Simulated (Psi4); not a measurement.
# GeH4O2 (SMILES [OH][GeH2][OH]), step by step, part 2 of 2

Psi4 1.11. Earlier steps stand in the parts before.

## (4) The doublet cation: a structure relaxation at UCAM-B3LYP/def2-SVPD (density fitting) (run 3)

Input file job.py:

```python
import psi4

psi4.set_memory(1600000000)
psi4.set_num_threads(1)
psi4.core.set_output_file('geh4o2.out', False)

molecule = psi4.geometry("""
1 2
O
Ge 1 1.781929
O 2 1.779598 1 110.62165
H 1 0.96154 2 116.54727 3 -90.892
H 2 1.535791 3 109.6405 1 -119.80305
H 2 1.519818 5 116.88762 1 -120.21114
H 3 0.961731 2 116.9259 6 -176.0175
symmetry c1
""")

psi4.set_options(dict(basis='def2-SVPD', reference='uks', geom_maxiter=50))

e, wfn = psi4.optimize('cam-b3lyp', return_wfn=True)
print('E =', round(e, 9))
molecule.save_xyz_file('final.xyz', False)
```

Launch:

```
$ python job.py
```

geh4o2.out:

```text
[...]
  Running in c1 symmetry.
[...]
  Nuclear repulsion =  218.863448145730956
[...]
  Multiplicity = 2
[...]
  Nalpha       = 26
  Nbeta        = 25
[...]
    Number of basis functions: 116
[...]
   @DF-UKS iter   1: -2227.98071216981498   -2.06801e+00   2.05537e-02 DIIS/ADIIS
[...]
   @DF-UKS iter  11: -2229.20743692106998   -2.00089e-11   6.58143e-09 DIIS
[...]
   @S^2 Observed:                7.608548851E-01
[...]
    Orbital Energies [Eh]
    ---------------------
    Alpha Occupied:
       1A   -399.074969     2A    -50.130193     3A    -44.668344
       4A    -44.666194     5A    -44.665349     6A    -19.529717
       7A    -19.462185     8A     -6.592418     9A     -4.771604
      10A     -4.767460    11A     -4.763911    12A     -1.597688
      13A     -1.596837    14A     -1.589764    15A     -1.588650
      16A     -1.588347    17A     -1.351602    18A     -1.296031
      19A     -0.932226    20A     -0.844019    21A     -0.774894
      22A     -0.721285    23A     -0.717875    24A     -0.678156
      25A     -0.645130    26A     -0.626359
    Alpha Virtual:
[...]
  @DF-UKS Final Energy: -2229.20743692106998
   => Energetics <=
    Nuclear Repulsion Energy =            219.8753867233349126
    One-Electron Energy =               -3527.8595792488649749
    Two-Electron Energy =                1154.0352972192572452
    DFT Exchange-Correlation Energy =     -75.2585416147971529
    Empirical Dispersion Energy =           0.0000000000000000
    VV10 Nonlocal Energy =                  0.0000000000000000
    Total Energy =                      -2229.2074369210699842
[...]
 Multipole Moments:
 ------------------------------------------------------------------------------------
     Multipole            Electronic (a.u.)      Nuclear  (a.u.)        Total (a.u.)
 ------------------------------------------------------------------------------------
 L = 1.  Multiply by 2.5417464519 to convert [e a0] to [Debye]
 Dipole X            :         -0.7356934            1.4806472            0.7449539
 Dipole Y            :          2.6454693           -3.3342158           -0.6887465
 Dipole Z            :          1.2701033           -1.1694094            0.1006939
 Magnitude           :                                                    1.0195427
[...]
  -Total Gradient:
     Atom            X                  Y                   Z
    ------   -----------------  -----------------  -----------------
       1       -0.000130242777     0.000061777988    -0.000053131118
       2        0.000001119510    -0.000012562973     0.000084517182
       3        0.000005912610     0.000013549382    -0.000046188346
       4       -0.000009221186    -0.000019202122     0.000034772770
       5       -0.000008711174    -0.000035256366    -0.000022689352
       6       -0.000010174103    -0.000020613411     0.000004909391
       7        0.000039710324    -0.000006285595    -0.000024843169
[...]
    Final optimized geometry and variables:
    Molecular point group: c1
    Full point group: C1
    Geometry (in Angstrom), charge = 1, multiplicity = 2:
    O
    GE            1    1.714330
    O             2    1.794356      1  119.318085
    H             1    0.968478      2  125.165100      3  -41.282787
    H             2    1.656942      3   76.535250      1 -108.010882
    H             2    1.511668      5  115.592844      1 -135.591385
    H             3    0.977723      2  123.571059      6  165.292141
[...]
```

Run time: 4 min. Hardware: 1 thread of Intel Xeon 6975P-C (Granite Rapids), shared host; peak memory 0.9 GiB.

Steps, from the record of the run:

| step | energy from the first frame kept (eV) | largest force (eV/Å) |
| --- | --- | --- |
| 0 | 0.0000 | 2.2641 |
| 1 | -0.2300 | 1.3976 |
| 2 | -0.3742 | 0.9668 |
| 3 | -0.4801 | 0.6628 |
| 4 | -0.5009 | 0.2413 |
| 5 | -0.5053 | 0.0933 |
| 6 | -0.5069 | 0.0618 |
| 7 | -0.5082 | 0.0678 |
| 8 | -0.5100 | 0.0980 |
| 9 | -0.5130 | 0.1867 |
| 10 | -0.5205 | 0.3749 |
| 11 | -0.5265 | 0.2629 |
| 12 | -0.5235 | 0.1410 |
| 13 | -0.5325 | 0.1313 |
| 14 | -0.5340 | 0.0908 |
| 15 | -0.5350 | 0.0318 |
| 16 | -0.5350 | 0.0146 |
| 17 | -0.5351 | 0.0079 |

After the run. Bond lengths: O1–Ge2 1.714 Å, Ge2–O3 1.794 Å, O1–H4 0.968 Å, Ge2–H5 1.657 Å, Ge2–H6 1.512 Å, O3–H7 0.978 Å. Angles: O1–Ge2–O3 119.3°, O1–Ge2–H5 112.1°, O1–Ge2–H6 115.7°, O3–Ge2–H5 76.5°, O3–Ge2–H6 111.7°, Ge2–O1–H4 125.2°, Ge2–O3–H7 123.6°, H5–Ge2–H6 115.6°.

## (5) The doublet anion: a single-point energy at UCAM-B3LYP/def2-SVPD (density fitting) (run 4)

Input file geh4o2.in:

```
memory 1.6 GB

molecule geom {
  -1 2
  O     -2.82628762    -0.78292676    -0.33774697
  Ge     0.04564444     0.71662383     0.58010624
  O      2.54967329    -1.52194952     0.74767959
  H     -3.17730803    -0.84369279    -2.11953005
  H      0.69268100     2.75930817    -1.37736468
  H     -0.33060948     1.58799733     3.29078041
  H      3.14209487    -2.21337763    -0.82519616
  units au
  symmetry c1
}

set {
  basis def2-SVPD
  reference uks
}

e_tot, wfn = energy('cam-b3lyp', return_wfn=True)
print_variables()
```

Launch:

```
$ psi4 geh4o2.in geh4o2.out -n 1
```

geh4o2.out:

```text
[...]
  Running in c1 symmetry.
[...]
  Nuclear repulsion =  218.863438162874985
[...]
  Multiplicity = 2
[...]
  Nalpha       = 27
  Nbeta        = 26
[...]
    Number of basis functions: 116
[...]
   @DF-UKS iter   1: -2227.79731721491362   -1.88461e+00   2.22575e-02 ADIIS/DIIS
[...]
   @DF-UKS iter  13: -2229.56110042261662   -1.82573e-07   6.77970e-07 DIIS
[...]
   @S^2 Observed:                7.506890610E-01
[...]
    Orbital Energies [Eh]
    ---------------------
    Alpha Occupied:
       1A   -398.630936     2A    -49.686159     3A    -44.222779
       4A    -44.222658     5A    -44.222490     6A    -19.035594
       7A    -19.033610     8A     -6.148569     9A     -4.325229
      10A     -4.323648    11A     -4.322820    12A     -1.153743
      13A     -1.151395    14A     -1.146404    15A     -1.145288
      16A     -1.144562    17A     -0.883746    18A     -0.863702
      19A     -0.488078    20A     -0.387118    21A     -0.349481
      22A     -0.286502    23A     -0.246742    24A     -0.243903
      25A     -0.205869    26A     -0.202281    27A      0.069457
    Alpha Virtual:
[...]
  @DF-UKS Final Energy: -2229.56110042261662
   => Energetics <=
    Nuclear Repulsion Energy =            218.8634381628749850
    One-Electron Energy =               -3548.7378913030843250
    Two-Electron Energy =                1175.8638467479242991
    DFT Exchange-Correlation Energy =     -75.5504940303312083
    Empirical Dispersion Energy =           0.0000000000000000
    VV10 Nonlocal Energy =                  0.0000000000000000
    Total Energy =                      -2229.5611004226161640
[...]
 Multipole Moments:
 ------------------------------------------------------------------------------------
     Multipole            Electronic (a.u.)      Nuclear  (a.u.)        Total (a.u.)
 ------------------------------------------------------------------------------------
 L = 1.  Multiply by 2.5417464519 to convert [e a0] to [Debye]
 Dipole X            :          0.2148291           -0.0844588            0.1303703
 Dipole Y            :          3.8263519           -2.4502299            1.3761220
 Dipole Z            :          2.9418584           -2.0802639            0.8615945
 Magnitude           :                                                    1.6288196
[...]
```

Wall time 12 s (1 thread of Intel Xeon 6975P-C (Granite Rapids), shared host); peak memory 0.82 GiB.

## (6) The doublet anion: a structure relaxation at UCAM-B3LYP/def2-SVPD (density fitting) (run 5)

Input file geh4o2.in:

```
memory 1600 MB

molecule m {
  -1 2
  O     -1.495607    -0.414307    -0.178728
  Ge     0.024154     0.379221     0.306979
  O      1.349229    -0.805381     0.395655
  H     -1.681359    -0.446463    -1.121607
  H      0.366551     1.460163    -0.728870
  H     -0.174951     0.840332     1.741406
  H      1.662725    -1.171269    -0.436675
  symmetry c1
}

set basis def2-SVPD
set reference uks
set geom_maxiter 50

e_tot, wfn = optimize('cam-b3lyp', return_wfn=True)
print_variables()
```

Launch:

```
$ psi4 -i geh4o2.in -o geh4o2.out -n 1
```

geh4o2.out, shortened:

```text
[...]
  Running in c1 symmetry.
[...]
  Nuclear repulsion =  218.863438127383887
[...]
  Multiplicity = 2
[...]
  Nalpha       = 27
  Nbeta        = 26
[...]
    Number of basis functions: 116
[...]
   @DF-UKS iter   1: -2227.79731844024718   -1.88462e+00   2.22575e-02 DIIS/ADIIS
[...]
   @DF-UKS iter   8: -2229.58585245210452   -2.54659e-11   7.53367e-09 DIIS
[...]
   @S^2 Observed:                7.542223515E-01
[...]
  @DF-UKS Final Energy: -2229.58585245210452
   => Energetics <=
    Nuclear Repulsion Energy =            200.1884344345242255
    One-Electron Energy =               -3514.3778486955811786
    Two-Electron Energy =                1160.1491090721790442
    DFT Exchange-Correlation Energy =     -75.5455472632270073
    Empirical Dispersion Energy =           0.0000000000000000
    VV10 Nonlocal Energy =                  0.0000000000000000
    Total Energy =                      -2229.5858524521049731
[...]
 Multipole Moments:
 ------------------------------------------------------------------------------------
     Multipole            Electronic (a.u.)      Nuclear  (a.u.)        Total (a.u.)
 ------------------------------------------------------------------------------------
 L = 1.  Multiply by 2.5417464519 to convert [e a0] to [Debye]
 Dipole X            :          0.0127536            0.0728555            0.0856091
 Dipole Y            :          0.1942766           -0.4862368           -0.2919602
 Dipole Z            :          0.1092604           -0.8185636           -0.7093032
 Magnitude           :                                                    0.7718035
[...]
  -Total Gradient:
     Atom            X                  Y                   Z
    ------   -----------------  -----------------  -----------------
       1       -0.000134554912    -0.000013444649     0.000060203388
       2        0.000022024899     0.000102945457    -0.000070844916
       3        0.000093238193    -0.000041055953     0.000066139557
       4        0.000048381791    -0.000024619275    -0.000047132973
       5       -0.000001535084    -0.000067281793    -0.000020971364
       6       -0.000013479942    -0.000068991270     0.000003358023
       7       -0.000028442559    -0.000021807665    -0.000035300813
[...]
    Final optimized geometry and variables:
    Molecular point group: c1
    Full point group: C1
    Geometry (in Angstrom), charge = -1, multiplicity = 2:
[...]
```

On the terminal:

```text
Optimizer: Optimization complete!
```

It took 3.6 min on 1 thread of Intel Xeon 6975P-C (Granite Rapids), shared host; peak memory 0.9 GiB.

Step by step:

| step | energy from the first frame kept (eV) | largest force (eV/Å) |
| --- | --- | --- |
| 0 | 0.0000 | 1.2366 |
| 1 | -0.1180 | 0.7436 |
| 2 | -0.2862 | 0.8134 |
| 3 | -0.4445 | 0.9519 |
| 4 | -0.5140 | 0.9019 |
| 5 | -0.5642 | 0.2689 |
| 6 | -0.5822 | 0.2227 |
| 7 | -0.6284 | 0.3244 |
| 8 | -0.6465 | 0.4313 |
| 9 | -0.6616 | 0.1987 |
| 10 | -0.6463 | 0.2632 |
| 11 | -0.6695 | 0.0826 |
| 12 | -0.6713 | 0.1135 |
| 13 | -0.6723 | 0.0620 |
| 14 | -0.6730 | 0.0214 |
| 15 | -0.6732 | 0.0161 |
| 16 | -0.6734 | 0.0160 |
| 17 | -0.6735 | 0.0126 |
| 18 | -0.6735 | 0.0076 |

After the run. Bond lengths: O1–Ge2 1.968 Å, Ge2–O3 1.968 Å, O1–H4 0.962 Å, Ge2–H5 1.574 Å, Ge2–H6 1.557 Å, O3–H7 0.962 Å. Angles: O1–Ge2–O3 159.8°, O1–Ge2–H5 98.9°, O1–Ge2–H6 92.2°, O3–Ge2–H5 98.9°, O3–Ge2–H6 92.2°, Ge2–O1–H4 107.7°, Ge2–O3–H7 107.7°, H5–Ge2–H6 105.2°.

## (7) Results

This closing draws on all 2 parts.

| quantity | value |
| --- | --- |
| run 1, CAM-B3LYP/def2-SVPD: total energy at the end | -2229.60638 Eh |
| run 1, CAM-B3LYP/def2-SVPD: dipole moment | 2.60 D |
| run 1, CAM-B3LYP/def2-SVPD: HOMO energy | -10.28 eV |
| run 1, CAM-B3LYP/def2-SVPD: LUMO energy | 0.56 eV |
| run 1, CAM-B3LYP/def2-SVPD: HOMO–LUMO gap | 10.84 eV |
| doublet cation, run 2: total energy | -2229.18777 Eh |
| doublet cation, run 2: HOMO energy (highest over α and β) | -17.08 eV |
| doublet cation, run 2: LUMO energy (lowest over α and β) | -12.53 eV |
| doublet cation, run 2: ⟨S²⟩ | 0.765 |
| doublet cation, run 3: total energy at the end | -2229.20744 Eh |
| doublet cation, run 3: HOMO energy (highest over α and β) | -16.95 eV |
| doublet cation, run 3: LUMO energy (lowest over α and β) | -10.86 eV |
| doublet cation, run 3: ⟨S²⟩ | 0.761 |
| doublet anion, run 4: total energy | -2229.56110 Eh |
| doublet anion, run 4: HOMO energy (highest over α and β) | 1.89 eV |
| doublet anion, run 4: LUMO energy (lowest over α and β) | 4.55 eV |
| doublet anion, run 4: ⟨S²⟩ | 0.751 |
| doublet anion, run 5: total energy at the end | -2229.58585 Eh |
| doublet anion, run 5: HOMO energy (highest over α and β) | -0.61 eV |
| doublet anion, run 5: LUMO energy (lowest over α and β) | 4.16 eV |
| doublet anion, run 5: ⟨S²⟩ | 0.754 |
| adiabatic electron affinity (to the doublet anion, no zero-point term) | -0.559 eV |
| adiabatic ionisation energy (to the doublet cation, no zero-point term) | 10.856 eV |

The adiabatic electron affinity (to the doublet anion, no zero-point term) is −0.56 eV (−12.9 kcal/mol). A negative value puts this state of the anion above the relaxed parent: the electron is not bound at this level, and such a value depends on the basis. The adiabatic ionisation energy (to the doublet cation, no zero-point term) is 10.86 eV (250 kcal/mol). The optimisation (run 1, CAM-B3LYP/def2-SVPD) took 5 steps and changed the energy by -0.011 eV. The optimisation (doublet cation, run 3) took 18 steps and changed the energy by -0.535 eV. The HOMO (doublet anion, run 4) lies at positive energy, 1.89 eV; only total energies tell whether the electron is bound.
